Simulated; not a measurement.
**HgF: what a guessed cell relaxes into**

Aim: relax a trial structure of HgF and see where it ends.

Method: DFT PBE, scalar-relativistic, plane waves, PAW.

## (1) The structure to begin with

It takes space group Pmmn (No. 59, orthorhombic). The conventional cell has a = 2.948 Å, b = 3.823 Å, c = 6.499 Å, α = 90.00°, β = 90.00°, γ = 90.00°. Hg (site symmetry mm2) is surrounded by 4 F at 2.43 to 2.58 Å and 4 Hg at 2.49 Å. F (site symmetry mm2) has 4 Hg at 2.43 to 2.58 Å as nearest neighbours.

As a file:

```
Hg F
1.0
     2.94791    0.00000    0.00000
     0.00000    3.82340    0.00000
     0.00000    0.00000    6.49941
Hg F
2 2
Direct
  0.00000 0.50000 0.95270
  0.50000 0.00000 0.04730
  0.00000 0.00000 0.72130
  0.50000 0.50000 0.27870
```

A structure generator made this guess: species swapped into a database cell of CuTe (Pmmn, No. 59), with Hg on the Cu sites and F on the Te sites. The dimensions are guesses.

## (2) A first look at the guess

input.yaml

```yaml
crystal:
  lattice:
    - [2.94790792, 0.0, 0.0]
    - [0.0, 3.82340391, 0.0]
    - [0.0, 0.0, 6.49941275]
  atoms:
    - { symbol: Hg, position: [0.0, 0.5, 0.9527] }
    - { symbol: Hg, position: [0.5, 0.0, 0.0473] }
    - { symbol: F, position: [0.0, 0.0, 0.72130002] }
    - { symbol: F, position: [0.5, 0.5, 0.27869998] }
basis:
  ecutwfc: 420
kpoints:
  mp_grid: { grid: [6, 4, 4] }
hamiltonian:
  xc: pbe
scf:
  occupations: { method: gaussian, width: 0.1 }
  lower_state_search: "off"
output:
  forces: true
  stress: true
  eigenvalues: true
```

Launch:

```bash
> dft run input.yaml --threads 1 --pin off --max-ram 2048MiB --backend cpu --events-out ev --progress --plain --runs-dir out
```

Further runs follow: a loose first relaxation; final relaxation.

**Question.** What will these runs give? Wanted: conventional cell; volume; energy over the elements; gap on the mesh.

As calculated:

| quantity | value |
| --- | --- |
| symmetry at the end (tolerance 0.05 Å) | space group Pmmn (No. 59) |
| conventional cell | a = 3.540 Å, b = 4.054 Å, c = 4.691 Å, α = 90.00°, β = 90.00°, γ = 90.00° |
| volume | 16.83 Å³/atom |
| energy over the elements (uncorrected; H, N, O, F and Cl as molecules) | -0.97 eV/atom |
| gap on the mesh | none (metal) |

**Reading.** The space group Pmmn (No. 59) is kept, and the volume per atom shrinks by 8.1 % from the first guess. A negative formation energy is needed for stability but isn't enough; other structures and compounds were not set against it here. No finished test with a distortion of lower symmetry is shown, so the end may be a saddle point. Spin-orbit coupling is left out for Hg.

Wall-clock times with 4 atoms in the input, where recorded: PBE single point, 4.5 s; PBE cell relaxation (2 runs), 96 s to 8 min each. They ran on one thread of Arm Neoverse V1. This isn't a like-for-like benchmark. The hosts were shared, and the program was a development build.
